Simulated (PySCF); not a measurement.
# C2H3F4NSi: core binding energies at several levels of theory, part 3 of 4

PySCF 2.14.0. Atoms count from 0. The steps go on from the part before.

### Step 7. Core-electron binding energies: HF, X2C

What the job is given:

```
{"job": {"kind": "xps", "xc": "HF"}, "charge": 0, "multiplicity": 1}
F      3.186764     0.398813     0.599173
Si     1.821510    -0.122944    -0.095867
N      0.517108     0.676705     0.736474
C     -0.731838     0.654936     0.685985
C     -1.558233    -0.213452    -0.252221
F     -0.781249    -0.966212    -1.031806
F     -2.354210    -1.018641     0.447623
F     -2.321739     0.546608    -1.033280
H      1.765828    -1.591811     0.106283
H      1.851967     0.307124    -1.516095
H     -1.360285     1.288118     1.342070
```

Level: delta-SCF UKS HF, pcX-2 on the ionised atom, pcseg-1 elsewhere, spin-free X2C.

Output:

```text
ground state, core basis on atom 0 (F), 162 functions
  cycle   1  E = -819.27569979  |g| = 1.07e+00
  cycle   2  E = -819.44413591  |g| = 6.85e-01
  cycle   3  E = -819.52315231  |g| = 8.62e-02
  cycle   4  E = -819.52554620  |g| = 3.49e-02
  cycle   5  E = -819.52592278  |g| = 9.71e-03
  cycle   6  E = -819.52596954  |g| = 4.91e-03
  cycle   7  E = -819.52598207  |g| = 1.47e-03
  cycle   8  E = -819.52598363  |g| = 5.17e-04
  cycle   9  E = -819.52598379  |g| = 1.92e-04
  E(ground) = -819.52598379 Eh
hole in F 1s of atom 0
  cycle   1  E = -793.22037890  |g| = 2.56e+00
  cycle   2  E = -793.89546006  |g| = 1.15e+00
  cycle   3  E = -794.10601701  |g| = 7.58e-02
  cycle   4  E = -794.10747198  |g| = 1.69e-02
  cycle   5  E = -794.10767845  |g| = 6.51e-03
  cycle   6  E = -794.10771215  |g| = 2.82e-03
  cycle   7  E = -794.10771629  |g| = 5.59e-04
  cycle   8  E = -794.10771669  |g| = 2.69e-04
  E(ion) = -794.10771669 Eh   <S^2> = 0.7606   hole on atom = 1.000   binding energy = 691.666 eV
ground state, core basis on atom 1 (Si), 173 functions
  cycle   1  E = -819.55051257  |g| = 9.57e-02
  cycle   2  E = -819.55115373  |g| = 4.04e-02
  cycle   3  E = -819.55138140  |g| = 1.04e-02
  cycle   4  E = -819.55140011  |g| = 1.11e-03
  cycle   5  E = -819.55140057  |g| = 5.29e-04
  cycle   6  E = -819.55140066  |g| = 1.70e-04
  E(ground) = -819.55140066 Eh
hole in Si 1s of atom 1
  cycle   1  E = -750.54168009  |g| = 4.31e+00
  cycle   2  E = -751.46965645  |g| = 9.97e-01
  cycle   3  E = -751.56433385  |g| = 1.29e-01
  cycle   4  E = -751.56899860  |g| = 5.49e-02
  cycle   5  E = -751.57006515  |g| = 8.53e-03
  cycle   6  E = -751.57013116  |g| = 4.09e-03
  cycle   7  E = -751.57015365  |g| = 1.79e-03
  cycle   8  E = -751.57016030  |g| = 9.51e-04
  cycle   9  E = -751.57016208  |g| = 5.67e-04
  cycle  10  E = -751.57016292  |g| = 3.84e-04
  E(ion) = -751.57016292 Eh   <S^2> = 0.7541   hole on atom = 1.000   binding energy = 1849.864 eV
hole in Si 2p of atom 1
  cycle   1  E = -815.26045787  |g| = 1.21e+00
  cycle   2  E = -815.53113340  |g| = 4.07e-01
  cycle   3  E = -815.56225296  |g| = 6.50e-02
  cycle   4  E = -815.56382058  |g| = 2.77e-02
  cycle   5  E = -815.56421289  |g| = 8.03e-03
  cycle   6  E = -815.56430323  |g| = 4.37e-03
  cycle   7  E = -815.56433825  |g| = 1.80e-03
  cycle   8  E = -815.56434504  |g| = 8.70e-04
  cycle   9  E = -815.56434658  |g| = 4.95e-04
  E(ion) = -815.56434658 Eh   <S^2> = 0.7596   hole on atom = 1.002   binding energy = 108.493 eV
  2p3/2 = 108.312 eV   2p1/2 = 108.908 eV
ground state, core basis on atom 2 (N), 162 functions
  cycle   1  E = -819.48620717  |g| = 3.52e-02
  cycle   2  E = -819.48635775  |g| = 8.79e-03
  cycle   3  E = -819.48637074  |g| = 5.21e-03
  cycle   4  E = -819.48637615  |g| = 7.08e-04
  cycle   5  E = -819.48637637  |g| = 2.74e-04
  E(ground) = -819.48637637 Eh
hole in N 1s of atom 2
  cycle   1  E = -803.88682267  |g| = 1.84e+00
  cycle   2  E = -804.25684926  |g| = 1.11e+00
  cycle   3  E = -804.58991723  |g| = 1.38e-01
  cycle   4  E = -804.59761219  |g| = 3.86e-02
  cycle   5  E = -804.59864907  |g| = 2.03e-02
  cycle   6  E = -804.59943265  |g| = 1.28e-02
  cycle   7  E = -804.59983262  |g| = 8.36e-03
  cycle   8  E = -804.60011537  |g| = 5.27e-03
  cycle   9  E = -804.60026052  |g| = 1.92e-03
  cycle  10  E = -804.60027819  |g| = 6.72e-04
  cycle  11  E = -804.60027909  |g| = 2.39e-04
  E(ion) = -804.60027909 Eh   <S^2> = 0.8260   hole on atom = 1.000   binding energy = 405.071 eV
ground state, core basis on atom 3 (C), 162 functions
  cycle   1  E = -819.47518831  |g| = 3.94e-02
  cycle   2  E = -819.47538587  |g| = 2.04e-02
  cycle   3  E = -819.47546608  |g| = 5.29e-03
  cycle   4  E = -819.47547287  |g| = 5.60e-04
  cycle   5  E = -819.47547303  |g| = 2.69e-04
  E(ground) = -819.47547303 Eh
hole in C 1s of atom 3
  cycle   1  E = -808.11963158  |g| = 1.49e+00
  cycle   2  E = -808.40372954  |g| = 9.08e-01
  cycle   3  E = -808.66333085  |g| = 1.77e-01
  cycle   4  E = -808.67729088  |g| = 6.23e-02
  cycle   5  E = -808.67973983  |g| = 2.78e-02
  cycle   6  E = -808.68173453  |g| = 2.13e-02
  cycle   7  E = -808.68337476  |g| = 1.90e-02
  cycle   8  E = -808.68515659  |g| = 1.72e-02
  cycle   9  E = -808.68815068  |g| = 1.08e-02
  cycle  10  E = -808.68899318  |g| = 3.50e-03
  cycle  11  E = -808.68895034  |g| = 3.08e-03
  cycle  12  E = -808.68900306  |g| = 1.39e-03
  cycle  13  E = -808.68900951  |g| = 4.54e-04
  E(ion) = -808.68900951 Eh   <S^2> = 1.0955   hole on atom = 1.000   binding energy = 293.515 eV
ground state, core basis on atom 4 (C), 162 functions
  cycle   1  E = -819.48602160  |g| = 4.44e-02
  cycle   2  E = -819.48626879  |g| = 1.22e-02
  cycle   3  E = -819.48629082  |g| = 5.13e-03
  cycle   4  E = -819.48629572  |g| = 9.35e-04
  cycle   5  E = -819.48629597  |g| = 3.29e-04
  E(ground) = -819.48629597 Eh
hole in C 1s of atom 4
  cycle   1  E = -807.94373639  |g| = 1.48e+00
  cycle   2  E = -808.19347198  |g| = 9.53e-01
  cycle   3  E = -808.45197352  |g| = 2.14e-01
  cycle   4  E = -808.46837092  |g| = 5.67e-02
  cycle   5  E = -808.47012670  |g| = 2.45e-02
  cycle   6  E = -808.47085243  |g| = 1.70e-02
  cycle   7  E = -808.47134474  |g| = 1.08e-02
  cycle   8  E = -808.47172189  |g| = 4.29e-03
  cycle   9  E = -808.47178091  |g| = 2.04e-03
  cycle  10  E = -808.47179199  |g| = 1.72e-03
[... 30 cycles left out ...]
  cycle  41  E = -808.47156774  |g| = 7.58e-04
  cycle  42  E = -808.47160353  |g| = 9.45e-04
  cycle  43  E = -808.47161416  |g| = 9.64e-04
  cycle  44  E = -808.47161376  |g| = 9.61e-04
  cycle  45  E = -808.47159552  |g| = 8.11e-04
  cycle  46  E = -808.47158301  |g| = 7.40e-04
  cycle  47  E = -808.47158984  |g| = 7.77e-04
  cycle  48  E = -808.47159614  |g| = 7.97e-04
  cycle  49  E = -808.47153888  |g| = 7.70e-04
  cycle  50  E = -808.47157206  |g| = 6.91e-04
hole again with damping 0.5
  cycle   1  E = -807.94373639  |g| = 1.48e+00
  cycle   2  E = -808.19347198  |g| = 9.53e-01
  cycle   3  E = -808.46385852  |g| = 1.04e-01
  cycle   4  E = -808.46751548  |g| = 5.56e-02
  cycle   5  E = -808.46885888  |g| = 3.79e-02
  cycle   6  E = -808.47022534  |g| = 2.17e-02
  cycle   7  E = -808.47101267  |g| = 1.46e-02
  cycle   8  E = -808.47153454  |g| = 8.15e-03
  cycle   9  E = -808.47176566  |g| = 2.66e-03
  cycle  10  E = -808.47178810  |g| = 1.76e-03
[... 60 cycles left out ...]
  cycle  71  E = -808.47158766  |g| = 7.45e-04
  cycle  72  E = -808.47159141  |g| = 7.85e-04
  cycle  73  E = -808.47160626  |g| = 8.98e-04
  cycle  74  E = -808.47162962  |g| = 1.11e-03
  cycle  75  E = -808.47147194  |g| = 1.45e-03
  cycle  76  E = -808.47158002  |g| = 6.83e-04
  cycle  77  E = -808.47157301  |g| = 6.59e-04
  cycle  78  E = -808.47159830  |g| = 8.04e-04
  cycle  79  E = -808.47158854  |g| = 7.34e-04
  cycle  80  E = -808.47157970  |g| = 6.89e-04
hole again, all orbitals by overlap
  cycle   1  E = -807.94373639  |g| = 1.48e+00
  cycle   2  E = -808.19347198  |g| = 9.53e-01
  cycle   3  E = -808.46385852  |g| = 1.04e-01
  cycle   4  E = -808.46751548  |g| = 5.56e-02
  cycle   5  E = -808.46885888  |g| = 3.79e-02
  cycle   6  E = -808.47022534  |g| = 2.17e-02
  cycle   7  E = -808.47101267  |g| = 1.46e-02
  cycle   8  E = -808.47153454  |g| = 8.15e-03
  cycle   9  E = -808.47176566  |g| = 2.66e-03
  cycle  10  E = -808.47178810  |g| = 1.76e-03
[... 60 cycles left out ...]
  cycle  71  E = -808.47158766  |g| = 7.45e-04
  cycle  72  E = -808.47159141  |g| = 7.85e-04
  cycle  73  E = -808.47160626  |g| = 8.98e-04
  cycle  74  E = -808.47162962  |g| = 1.11e-03
  cycle  75  E = -808.47147194  |g| = 1.45e-03
  cycle  76  E = -808.47158002  |g| = 6.83e-04
  cycle  77  E = -808.47157301  |g| = 6.59e-04
  cycle  78  E = -808.47159830  |g| = 8.04e-04
  cycle  79  E = -808.47158854  |g| = 7.34e-04
  cycle  80  E = -808.47157970  |g| = 6.89e-04
  E(ion) = -808.47157970 Eh   <S^2> = 0.8238   hole on atom = 1.000   binding energy = 299.726 eV
ground state, core basis on atom 5 (F), 162 functions
  cycle   1  E = -819.52318309  |g| = 4.18e-02
  cycle   2  E = -819.52331029  |g| = 1.08e-02
  cycle   3  E = -819.52332538  |g| = 5.48e-03
  cycle   4  E = -819.52332990  |g| = 7.61e-04
  cycle   5  E = -819.52333015  |g| = 3.30e-04
  E(ground) = -819.52333015 Eh
hole in F 1s of atom 5
  cycle   1  E = -793.12581909  |g| = 2.56e+00
  cycle   2  E = -793.78506166  |g| = 1.16e+00
  cycle   3  E = -794.00483794  |g| = 9.39e-02
  cycle   4  E = -794.00709520  |g| = 2.84e-02
  cycle   5  E = -794.00742712  |g| = 1.27e-02
  cycle   6  E = -794.00754404  |g| = 3.82e-03
  cycle   7  E = -794.00755756  |g| = 1.17e-03
  cycle   8  E = -794.00755915  |g| = 4.76e-04
  E(ion) = -794.00755915 Eh   <S^2> = 0.7613   hole on atom = 1.000   binding energy = 694.319 eV
```

Wall time 3 min (1 thread of Arm Neoverse N1, shared host); peak memory 0.67 GiB.

**What went wrong.** The run did not converge. Numbers from the part that failed are no properties of the molecule.

### Step 8. Core-electron binding energies: SCAN, X2C

Settings changed since step 7:

```diff
@@ -1,2 +1,2 @@
-{"job": {"kind": "xps", "xc": "HF"}, "charge": 0, "multiplicity": 1}
+{"job": {"kind": "xps", "basis": "pcX-1"}, "charge": 0, "multiplicity": 1}
 F      3.186764     0.398813     0.599173
```

Method: delta-SCF UKS SCAN, pcX-1 on the ionised atom, pcseg-1 elsewhere, spin-free X2C.

Output:

```text
ground state, core basis on atom 0 (F), 141 functions
  cycle   1  E = -822.19525139  |g| = 1.03e+00
  cycle   2  E = -821.68133281  |g| = 2.00e+00
  cycle   3  E = -822.35978954  |g| = 2.21e-01
  cycle   4  E = -822.36852203  |g| = 1.20e-01
  cycle   5  E = -822.37169412  |g| = 3.55e-02
  cycle   6  E = -822.37191080  |g| = 8.18e-03
  cycle   7  E = -822.37192524  |g| = 3.01e-03
  cycle   8  E = -822.37192367  |g| = 1.30e-03
  cycle   9  E = -822.37192231  |g| = 2.48e-04
  E(ground) = -822.39623397 Eh
hole in F 1s of atom 0
  cycle   1  E = -796.03931469  |g| = 2.57e+00
  cycle   2  E = -795.97988536  |g| = 2.07e+00
  cycle   3  E = -796.87185868  |g| = 3.23e-01
  cycle   4  E = -796.88646663  |g| = 2.07e-01
  cycle   5  E = -796.90975354  |g| = 4.62e-02
  cycle   6  E = -796.91037001  |g| = 2.67e-02
  cycle   7  E = -796.91066583  |g| = 8.73e-03
  cycle   8  E = -796.91069542  |g| = 2.90e-03
  cycle   9  E = -796.91069775  |g| = 8.14e-04
  cycle  10  E = -796.91069796  |g| = 2.46e-04
  E(ion) = -796.94208045 Eh   <S^2> = 0.7561   hole on atom = 1.000   binding energy = 692.643 eV
ground state, core basis on atom 1 (Si), 153 functions
  cycle   1  E = -822.47504215  |g| = 1.85e-01
  cycle   2  E = -822.47493631  |g| = 5.51e-02
  cycle   3  E = -822.47445297  |g| = 6.82e-02
  cycle   4  E = -822.47523246  |g| = 1.76e-02
  cycle   5  E = -822.47528753  |g| = 7.24e-03
  cycle   6  E = -822.47529728  |g| = 3.34e-04
  E(ground) = -822.45473165 Eh
hole in Si 1s of atom 1
  cycle   1  E = -753.48562988  |g| = 4.35e+00
  cycle   2  E = -753.52480802  |g| = 2.14e+00
  cycle   3  E = -754.03066879  |g| = 9.66e-01
  cycle   4  E = -754.44907043  |g| = 4.29e-01
  cycle   5  E = -754.50088366  |g| = 2.25e-01
  cycle   6  E = -754.52086662  |g| = 7.88e-02
  cycle   7  E = -754.52359817  |g| = 2.74e-02
  cycle   8  E = -754.52385600  |g| = 1.10e-02
  cycle   9  E = -754.52390672  |g| = 3.50e-03
  cycle  10  E = -754.52391053  |g| = 1.64e-03
  cycle  11  E = -754.52391255  |g| = 3.33e-04
  E(ion) = -754.51347381 Eh   <S^2> = 0.7522   hole on atom = 1.000   binding energy = 1848.776 eV
hole in Si 2p of atom 1
  cycle   1  E = -818.14852382  |g| = 1.23e+00
  cycle   2  E = -817.98846175  |g| = 1.13e+00
  cycle   3  E = -818.37255948  |g| = 4.18e-01
  cycle   4  E = -818.45106854  |g| = 1.36e-01
  cycle   5  E = -818.45513625  |g| = 8.01e-02
  cycle   6  E = -818.45765710  |g| = 3.01e-02
  cycle   7  E = -818.45807946  |g| = 8.94e-03
  cycle   8  E = -818.45810524  |g| = 3.30e-03
  cycle   9  E = -818.45810852  |g| = 1.18e-03
  cycle  10  E = -818.45811072  |g| = 3.16e-04
  E(ion) = -818.44984314 Eh   <S^2> = 0.7518   hole on atom = 1.003   binding energy = 108.979 eV
  2p3/2 = 108.819 eV   2p1/2 = 109.445 eV
ground state, core basis on atom 2 (N), 141 functions
  cycle   1  E = -822.37557833  |g| = 5.65e-02
  cycle   2  E = -822.37454955  |g| = 9.09e-02
  cycle   3  E = -822.37610960  |g| = 2.16e-02
  cycle   4  E = -822.37621264  |g| = 8.76e-03
  cycle   5  E = -822.37622681  |g| = 2.50e-03
  cycle   6  E = -822.37622969  |g| = 5.66e-04
  cycle   7  E = -822.37622929  |g| = 1.15e-04
  E(ground) = -822.39609891 Eh
hole in N 1s of atom 2
  cycle   1  E = -806.76479709  |g| = 1.86e+00
  cycle   2  E = -805.14039228  |g| = 2.39e+00
  cycle   3  E = -807.20365676  |g| = 7.76e-01
  cycle   4  E = -807.40294215  |g| = 4.45e-01
  cycle   5  E = -807.46569771  |g| = 1.34e-01
  cycle   6  E = -807.47202444  |g| = 3.57e-02
  cycle   7  E = -807.47246620  |g| = 1.10e-02
  cycle   8  E = -807.47252834  |g| = 5.04e-03
  cycle   9  E = -807.47254193  |g| = 2.70e-03
  cycle  10  E = -807.47254763  |g| = 1.50e-03
  cycle  11  E = -807.47254946  |g| = 4.71e-04
  E(ion) = -807.49336579 Eh   <S^2> = 0.7790   hole on atom = 1.000   binding energy = 405.524 eV
ground state, core basis on atom 3 (C), 141 functions
  cycle   1  E = -822.37433357  |g| = 6.04e-02
  cycle   2  E = -822.37032383  |g| = 1.44e-01
  cycle   3  E = -822.37510177  |g| = 8.31e-03
  cycle   4  E = -822.37511494  |g| = 4.92e-03
  cycle   5  E = -822.37511911  |g| = 1.06e-03
  cycle   6  E = -822.37512062  |g| = 3.30e-04
  E(ground) = -822.39675221 Eh
hole in C 1s of atom 3
  cycle   1  E = -811.02500073  |g| = 1.50e+00
  cycle   2  E = -808.90988784  |g| = 2.34e+00
  cycle   3  E = -811.26140352  |g| = 8.32e-01
  cycle   4  E = -811.47721136  |g| = 5.14e-01
  cycle   5  E = -811.56341523  |g| = 2.45e-01
  cycle   6  E = -811.58767481  |g| = 8.12e-02
  cycle   7  E = -811.59082054  |g| = 1.77e-02
  cycle   8  E = -811.59102765  |g| = 8.97e-03
  cycle   9  E = -811.59110952  |g| = 6.09e-03
  cycle  10  E = -811.59116512  |g| = 3.89e-03
  cycle  11  E = -811.59119885  |g| = 2.10e-03
  cycle  12  E = -811.59120746  |g| = 1.28e-03
  cycle  13  E = -811.59120924  |g| = 5.90e-04
  cycle  14  E = -811.59120961  |g| = 2.51e-04
  E(ion) = -811.61329108 Eh   <S^2> = 0.8172   hole on atom = 1.000   binding energy = 293.433 eV
ground state, core basis on atom 4 (C), 141 functions
  cycle   1  E = -822.37197630  |g| = 4.66e-02
  cycle   2  E = -822.37104054  |g| = 7.73e-02
  cycle   3  E = -822.37235105  |g| = 1.91e-02
  cycle   4  E = -822.37243097  |g| = 5.66e-03
  cycle   5  E = -822.37243818  |g| = 1.64e-03
  cycle   6  E = -822.37244175  |g| = 3.36e-04
  E(ground) = -822.39361711 Eh
hole in C 1s of atom 4
  cycle   1  E = -810.85417037  |g| = 1.50e+00
  cycle   2  E = -797.83757492  |g| = 4.84e+00
  cycle   3  E = -810.89161383  |g| = 1.15e+00
  cycle   4  E = -811.24103171  |g| = 6.42e-01
  cycle   5  E = -811.36667002  |g| = 2.29e-01
  cycle   6  E = -811.38053412  |g| = 1.20e-01
  cycle   7  E = -811.38728992  |g| = 2.01e-02
  cycle   8  E = -811.38742610  |g| = 1.10e-02
  cycle   9  E = -811.38747565  |g| = 3.10e-03
  cycle  10  E = -811.38748050  |g| = 1.93e-03
  cycle  11  E = -811.38748282  |g| = 1.18e-03
  cycle  12  E = -811.38748345  |g| = 5.54e-04
  cycle  13  E = -811.38748300  |g| = 2.42e-04
  E(ion) = -811.41275131 Eh   <S^2> = 0.7714   hole on atom = 1.000   binding energy = 298.805 eV
ground state, core basis on atom 5 (F), 141 functions
  cycle   1  E = -822.37407146  |g| = 4.34e-02
  cycle   2  E = -822.37385386  |g| = 4.89e-02
  cycle   3  E = -822.37426795  |g| = 1.38e-02
  cycle   4  E = -822.37428581  |g| = 8.19e-03
  cycle   5  E = -822.37429717  |g| = 2.64e-03
  cycle   6  E = -822.37429948  |g| = 2.22e-04
  E(ground) = -822.39685885 Eh
hole in F 1s of atom 5
  cycle   1  E = -795.95622147  |g| = 2.57e+00
  cycle   2  E = -794.98343130  |g| = 2.48e+00
  cycle   3  E = -796.34011910  |g| = 1.02e+00
  cycle   4  E = -796.65020647  |g| = 6.24e-01
  cycle   5  E = -796.79625602  |g| = 2.43e-01
  cycle   6  E = -796.82228885  |g| = 8.80e-02
  cycle   7  E = -796.82495999  |g| = 2.43e-02
  cycle   8  E = -796.82516283  |g| = 6.05e-03
  cycle   9  E = -796.82517855  |g| = 2.05e-03
  cycle  10  E = -796.82518047  |g| = 6.90e-04
  cycle  11  E = -796.82518088  |g| = 3.93e-04
  E(ion) = -796.85590432 Eh   <S^2> = 0.7568   hole on atom = 1.000   binding energy = 695.005 eV
```

Run time: 59 s. Hardware: 1 thread of Arm Neoverse N1, shared host; peak memory 0.49 GiB.

The holes in one table. −ε is the ground-state orbital energy:

| hole | stands for | environment | ΔSCF (eV; 2p as the shell's mean) | −ε (eV) | ⟨S²⟩ |
| --- | --- | --- | --- | --- | --- |
| F1s on F0 | F0 | fluorine bonded to Si | 692.64 | 666.0 | 0.756 |
| Si1s on Si1 | Si1 | silicon bonded to F, N, 2 H | 1848.78 | 1795.1 | 0.752 |
| Si2p on Si1 | Si1 | silicon bonded to F, N, 2 H | 109.03 | 97.8 | 0.752 |
| N1s on N2 | N2 | imine nitrogen | 405.52 | 386.6 | 0.779 |
| C1s on C3 | C3 | C=N carbon | 293.43 | 276.5 | 0.817 |
| C1s on C4 | C4 | CF3 carbon | 298.80 | 281.1 | 0.771 |
| F1s on F5 | F5, F6, F7 | fluorine of a CF3 group | 695.00 | 668.4 | 0.757 |

Each hole run stands for the others of its class of like atoms.

With the spin-orbit splitting: Si1 2p3/2 108.82, 2p1/2 109.44 eV. The table gives each 2p level as the mean over the whole 2p shell (two parts 2p3/2, one part 2p1/2), which differs a little from the single hole in the log.

(Continued in part 4 of 4.)
